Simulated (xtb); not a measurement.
**CH6AlFOSi (SMILES OC[SiH](F)[AlH2]), step by step**

Aim: a geometry optimisation (GFN1-xTB), then the harmonic vibrations, then the harmonic vibrations of CH6AlFOSi. 

Program for the calculation: xtb 6.7.1 later snapshot.

## Step 1: The structure to begin with

CH6AlFOSi has 11 atoms, charge 0, and is taken as a singlet. As SMILES, `OC[SiH](F)[AlH2]`. The shape comes from a force field and isn't a relaxed structure. This is one conformer, not always the lowest. The run starts from this shape.

Bond lengths: O1–C2 1.386 Å, C2–Si3 1.876 Å, Si3–F4 1.595 Å, Si3–Al5 2.382 Å, O1–H6 1.055 Å, C2–H7 1.135 Å, C2–H8 1.083 Å, Si3–H9 1.538 Å, Al5–H10 1.604 Å, Al5–H11 1.564 Å. Some angles: O1–C2–Si3 111.4°, C2–Si3–F4 112.4°, C2–Si3–Al5 109.2°, F4–Si3–Al5 109.4°, O1–C2–H7 106.9°, O1–C2–H8 113.4°, Si3–C2–H7 108.6°, Si3–C2–H8 108.7°, C2–O1–H6 103.5°, C2–Si3–H9 108.1°.

## Step 2: A geometry optimisation at GFN1-xTB (ALPB phenol) (run 1)

Input file mol.xyz:

```xyz
11

O     -0.92200    -1.73460    -0.25850
C     -0.33480    -1.09390     0.82130
Si    -0.13190     0.74280     0.49940
F     -1.52970     1.48360     0.29940
Al     1.21290     1.05610    -1.44190
H     -1.93110    -1.43180    -0.20480
H      0.69410    -1.55370     0.95940
H     -0.87960    -1.22640     1.74820
H      0.58640     1.36400     1.70880
H      2.60510     1.84110    -1.30310
H      0.69600     0.49580    -2.80760
```

The run is started by

```console
$ xtb mol.xyz --opt vtight --gfn1 -c 0 --alpb phenol > out.txt 2> xtb.err
```

What it wrote:

```text
* xtb version 6.7.1
   ID    Z sym.   atoms
    1    8 O      1
    2    6 C      2
    3   14 Si     3
    4    9 F      4
    5   13 Al     5
    6    1 H      6-11

           -------------------------------------------------
          |                Calculation Setup                |
           -------------------------------------------------

          program call               : xtb mol.xyz --opt vtight --gfn1 -c 0 --alpb phenol
          coordinate file            : mol.xyz
          omp threads                :                     1

########################################################################
[WARNING] Please study the warnings concerning your input carefully
-1- prog_main_parseArguments: The use of '--gfn1' is discouraged, please use '--gfn 1' next time
########################################################################

           -------------------------------------------------
          |                 G F N 1 - x T B                 |
           -------------------------------------------------

      * Hamiltonian:
        H0-scaling (s, p, d)           1.850000    2.250000    2.000000
        zeta-weighting                 0.000000
      * Dispersion:
        s8                             2.400000
        a1                             0.630000
        a2                             5.000000
        s9                             0.000000
      * Repulsion:
        kExp                           1.500000
        rExp                           1.000000
      * Coulomb:
        alpha                          2.000000
        third order                    atomic
        anisotropic                    false
      * Halogen bond correction:
        rad-scale                      1.300000
        damping                        0.440000

      * Solvation model:               ALPB
        Solvent                        phenol
        Parameter file                 internal GFN1-xTB/ALPB
        Dielectric constant                1.2400E+01
        Reference state                gsolv [1 M gas/solution]
        Free energy shift                  3.6753E-03 Eh       2.3063E+00 kcal/mol
        Temperature                        2.9815E+02 K
        Density                            1.0700E+00 kg/L
        Solvent mass                       9.4110E+01 g/mol
        Interaction kernel             P16
        Born radius scaling (c1)           1.3981E+00
        Born radii integrator          GBOBC
        Born offset                        0.0000E+00 a0       0.0000E+00 AA
        H-bond correction              true
        Ion screening                  false
        Surface tension                    1.0000E-05 Eh       1.5569E+01 dyn/cm
        Grid points                               230 per atom

          ...................................................
          :                      SETUP                      :
          :.................................................:
          :  # basis functions                  44          :
          :  # atomic orbitals                  42          :
          :  # shells                           24          :
          :  # electrons                        30          :
          :  # halogen bonds                     0          :
          :  max. iterations                   250          :
          :  Hamiltonian                  GFN1-xTB          :
          :  restarted?                      false          :
          :  GBSA solvation                   true          :
          :  PC potential                    false          :
          :  electronic temp.          300.0000000     K    :
          :  accuracy                    1.0000000          :
          :  -> integral cutoff          0.2500000E+02      :
          :  -> integral neglect         0.1000000E-07      :
          :  -> SCF convergence          0.1000000E-05 Eh   :
          :  -> wf. convergence          0.2000000E-04 e    :
          :  Broyden damping             0.4000000          :
          :  net charge                          0          :
          :  unpaired electrons                  0          :
          ...................................................

 iter      E             dE          RMSdq      gap      omega  full diag
   1    -18.4309809 -0.184310E+02  0.628E+00    4.54       0.0  T
   2    -18.4592544 -0.282735E-01  0.371E+00    4.49       1.0  T
   3    -18.4604827 -0.122830E-02  0.569E-01    4.39       1.0  T
[... 6 lines of this table left out ...]
  10    -18.4609786 -0.141931E-10  0.751E-06    4.43    4014.7  T

   *** convergence criteria satisfied after 10 iterations ***

         #    Occupation            Energy/Eh            Energy/eV
      -------------------------------------------------------------
         1        2.0000           -0.8595585             -23.3898
       ...           ...                  ...                  ...
         9        2.0000           -0.5581612             -15.1883
        10        2.0000           -0.5246173             -14.2756
        11        2.0000           -0.5080610             -13.8250
[... 8 lines of this table left out ...]
        20                         -0.1228243              -3.3422
       ...                                ...                  ...
        42                          1.7223716              46.8681
      -------------------------------------------------------------
                  HL-Gap            0.1629117 Eh            4.4331 eV
             Fermi-level           -0.3011397 Eh           -8.1944 eV

[... 50 lines left out ...]
          :   energy convergence         0.1000000E-06 Eh   :
[... 27 lines left out ...]
 * total energy  :   -18.3719832 Eh     change       -0.2948752E-12 Eh
[... 33 lines left out ...]
 * total energy  :   -18.3941965 Eh     change       -0.4037931E-02 Eh
[... 33 lines left out ...]
 * total energy  :   -18.3973639 Eh     change       -0.1288623E-02 Eh
[... 33 lines left out ...]
 * total energy  :   -18.3998108 Eh     change       -0.1252609E-02 Eh
[... 33 lines left out ...]
 * total energy  :   -18.4010597 Eh     change       -0.4947279E-03 Eh
[... 35 lines left out ...]
 * total energy  :   -18.4022912 Eh     change       -0.7171992E-03 Eh
[... 35 lines left out ...]
 * total energy  :   -18.4037279 Eh     change       -0.6685961E-03 Eh
[... 35 lines left out ...]
 * total energy  :   -18.4070592 Eh     change       -0.2018559E-02 Eh
[... 33 lines left out ...]
 * total energy  :   -18.4078947 Eh     change        0.2006769E-02 Eh
[... 33 lines left out ...]
 * total energy  :   -18.4183919 Eh     change       -0.3029165E-02 Eh
[... 44 lines left out ...]
 * total energy  :   -18.4192697 Eh     change       -0.3109444E-01 Eh
[... 33 lines left out ...]
 * total energy  :   -18.4227271 Eh     change       -0.1002175E-02 Eh
[... 37 lines left out ...]
 * total energy  :   -18.4236560 Eh     change       -0.4365182E-03 Eh
[... 36 lines left out ...]
 * total energy  :   -18.4243982 Eh     change       -0.3423475E-03 Eh
[... 37 lines left out ...]
 * total energy  :   -18.4248162 Eh     change       -0.3438031E-04 Eh
[... 37 lines left out ...]
 * total energy  :   -18.4252449 Eh     change       -0.9719554E-04 Eh
[... 36 lines left out ...]
 * total energy  :   -18.4253507 Eh     change       -0.3727620E-04 Eh
[... 35 lines left out ...]
 * total energy  :   -18.4253793 Eh     change       -0.6940689E-05 Eh
[... 35 lines left out ...]
 * total energy  :   -18.4253903 Eh     change       -0.1238495E-05 Eh
[... 32 lines left out ...]
 * total energy  :   -18.4253908 Eh     change       -0.1090320E-06 Eh
[... 19 lines left out ...]
   *** GEOMETRY OPTIMIZATION CONVERGED AFTER 40 ITERATIONS ***
[... 18 lines left out ...]
 final structure:
[... 62 lines left out ...]
          :  -> SCF convergence          0.1000000E-05 Eh   :
[... 11 lines left out ...]
   *** convergence criteria satisfied after 3 iterations ***
[... 16 lines left out ...]
 SCC (total)                   0 d,  0 h,  0 min,  0.007 sec
 SCC setup                      ...        0 min,  0.000 sec (  2.809%)
 Dispersion                     ...        0 min,  0.000 sec (  0.306%)
 classical contributions        ...        0 min,  0.000 sec (  0.124%)
 integral evaluation            ...        0 min,  0.002 sec ( 29.677%)
 iterations                     ...        0 min,  0.001 sec ( 12.450%)
 molecular gradient             ...        0 min,  0.004 sec ( 53.107%)
 printout                       ...        0 min,  0.000 sec (  1.320%)

         :::::::::::::::::::::::::::::::::::::::::::::::::::::
         ::                     SUMMARY                     ::
         :::::::::::::::::::::::::::::::::::::::::::::::::::::
         :: total energy             -18.425390808117 Eh    ::
         :: w/o Gsasa/hb/shift       -18.423822679263 Eh    ::
         :: gradient norm              0.000070098887 Eh/a0 ::
         :: HOMO-LUMO gap              4.721285454946 eV    ::
         ::.................................................::
         :: SCC energy               -18.514916685499 Eh    ::
         :: -> electrostatic           0.056794173656 Eh    ::
         :: -> Gsolv                  -0.013142063954 Eh    ::
         ::    -> Gelec               -0.011573935100 Eh    ::
         ::    -> Gsasa               -0.004392703650 Eh    ::
         ::    -> Ghb                 -0.000850751242 Eh    ::
         ::    -> Gshift               0.003675326038 Eh    ::
         :: repulsion energy           0.093123399796 Eh    ::
         :: dispersion energy         -0.003597522414 Eh    ::
         :: halogen bond corr.         0.000000000000 Eh    ::
         :: add. restraining           0.000000000000 Eh    ::
         :: total charge               0.000000000000 e     ::
         :::::::::::::::::::::::::::::::::::::::::::::::::::::

           -------------------------------------------------
          |                Property Printout                |
           -------------------------------------------------

    * Orbital Energies and Occupations

         #    Occupation            Energy/Eh            Energy/eV
      -------------------------------------------------------------
         1        2.0000           -0.8396357             -22.8477
       ...           ...                  ...                  ...
         3        2.0000           -0.6627237             -18.0336
         4        2.0000           -0.6287190             -17.1083
         5        2.0000           -0.5972383             -16.2517
[... 20 lines of this table left out ...]
        26                         -0.0190361              -0.5180
       ...                                ...                  ...
        42                          1.9814813              53.9189
      -------------------------------------------------------------
                  HL-Gap            0.1735040 Eh            4.7213 eV
             Fermi-level           -0.2995756 Eh           -8.1519 eV

  Mulliken/CM5 charges         n(s)   n(p)   n(d)
     1     -0.46922 -0.68241   1.662  4.807  0.000
     2      0.06733  0.01857   1.028  2.905  0.000
     3      0.33287  0.18702   1.337  1.666  0.665
[... 7 lines of this table left out ...]
    11     -0.16959 -0.09117   1.170  0.000  0.000

Wiberg/Mayer (AO) data.
largest (>0.10) Wiberg bond orders for each atom

 ---------------------------------------------------------------------------
     #   Z sym  total        # sym  WBO       # sym  WBO       # sym  WBO
 ---------------------------------------------------------------------------
     1   8      2.241 --     2      0.837     6      0.826     5      0.507
     2   6      3.749 --     7      0.961     8      0.958     3      0.914
                             1      0.837
     3  14      4.028 --     4      1.171     2      0.914     9      0.896
                             5      0.835
     4   9      1.236 --     3      1.171
     5  13      3.164 --    10      0.850    11      0.844     3      0.835
                             1      0.507
     6   1      0.844 --     1      0.826
     7   1      1.004 --     2      0.961
     8   1      1.003 --     2      0.958
     9   1      0.995 --     3      0.896
    10   1      0.970 --     5      0.850
    11   1      0.972 --     5      0.844
 ---------------------------------------------------------------------------

Topologies differ in total number of bonds
Writing topology from bond orders to xtbtopo.mol

 dipole moment from electron density (au)
     X       Y       Z
   0.1051  -2.0160   0.5406  total (Debye):    5.312

           -------------------------------------------------
          |                Geometry Summary                 |
           -------------------------------------------------

      molecular mass/u    :      108.1232257
   center of mass at/Å    :       -0.1296379       0.5267808       0.0194304
  moments of inertia/u·Å² :        0.1144289E+03   0.2154037E+03   0.2818473E+03
rotational constants/cm⁻¹ :        0.1473197E+00   0.7826063E-01   0.5981124E-01

 * 8 selected distances

     #   Z          #   Z                                           value/Å
     1   8          2   6                                         1.4842503
     3  14          4   9                                         1.6377336 (max)
     1   8          6   1                                         0.9643107 (min)
     2   6          7   1                                         1.0986951
     2   6          8   1                                         1.0990937
     3  14          9   1                                         1.4777077
     5  13         10   1                                         1.5666989
     5  13         11   1                                         1.5710014

 * 6 distinct bonds (by element types)

   Z      Z             #   av. dist./Å        max./Å        min./Å
   1 H    6 C           2     1.0988944     1.0990937     1.0986951
   1 H    8 O           1     0.9643107     0.9643107     0.9643107
   6 C    8 O           1     1.4842503     1.4842503     1.4842503
   1 H   13 Al          2     1.5688501     1.5710014     1.5666989
   1 H   14 Si          1     1.4777077     1.4777077     1.4777077
   9 F   14 Si          1     1.6377336     1.6377336     1.6377336

optimized geometry written to: xtbopt.xyz

           -------------------------------------------------
          | TOTAL ENERGY              -18.425390808117 Eh   |
          | GRADIENT NORM               0.000070098887 Eh/α |
          | HOMO-LUMO GAP               4.721285454946 eV   |
           -------------------------------------------------

------------------------------------------------------------------------
------------------------------------------------------------------------
 total:
 * wall-time:     0 d,  0 h,  0 min,  0.367 sec
 *  cpu-time:     0 d,  0 h,  0 min,  0.367 sec
 * ratio c/w:     1.000 speedup
 SCF:
 * wall-time:     0 d,  0 h,  0 min,  0.010 sec
 *  cpu-time:     0 d,  0 h,  0 min,  0.010 sec
 * ratio c/w:     1.000 speedup
 ANC optimizer:
 * wall-time:     0 d,  0 h,  0 min,  0.350 sec
 *  cpu-time:     0 d,  0 h,  0 min,  0.350 sec
 * ratio c/w:     1.000 speedup
```

Standard error:

```text
normal termination of xtb
```

Wall time 0.38 s (1 thread of Arm Neoverse V1, shared host).

Steps, from the record of the run:

| step | energy from the first frame kept (eV) |
| --- | --- |
| 0 | 0.0000 |
| 2 | -0.6045 |
| 4 | -0.6906 |
| 6 | -0.7572 |
| 8 | -0.7912 |
| 10 | -0.8247 |
| 12 | -0.8638 |
| 14 | -0.9545 |
| 16 | -0.9772 |
| 18 | -1.2628 |
| 20 | -1.2867 |
| 22 | -1.3808 |
| 24 | -1.4061 |
| 26 | -1.4263 |
| 28 | -1.4377 |
| 30 | -1.4493 |
| 32 | -1.4522 |
| 34 | -1.4530 |
| 36 | -1.4533 |
| 38 | -1.4533 |
| 39 | -1.4533 |

After the run. Bond lengths: O1–C2 1.484 Å, C2–Si3 1.971 Å, Si3–F4 1.638 Å, O1–Al5 2.010 Å, Si3–Al5 2.397 Å, O1–H6 0.964 Å, C2–H7 1.099 Å, C2–H8 1.099 Å, Si3–H9 1.478 Å, Al5–H10 1.567 Å, Al5–H11 1.571 Å. Some angles: O1–C2–Si3 97.5°, C2–O1–Al5 108.9°, C2–Si3–F4 104.3°, C2–Si3–Al5 81.1°, F4–Si3–Al5 118.2°, O1–Al5–Si3 72.3°, O1–C2–H7 107.4°, O1–C2–H8 107.7°, Si3–C2–H7 118.5°, Si3–C2–H8 118.0°.

[end of part 1 of 2]
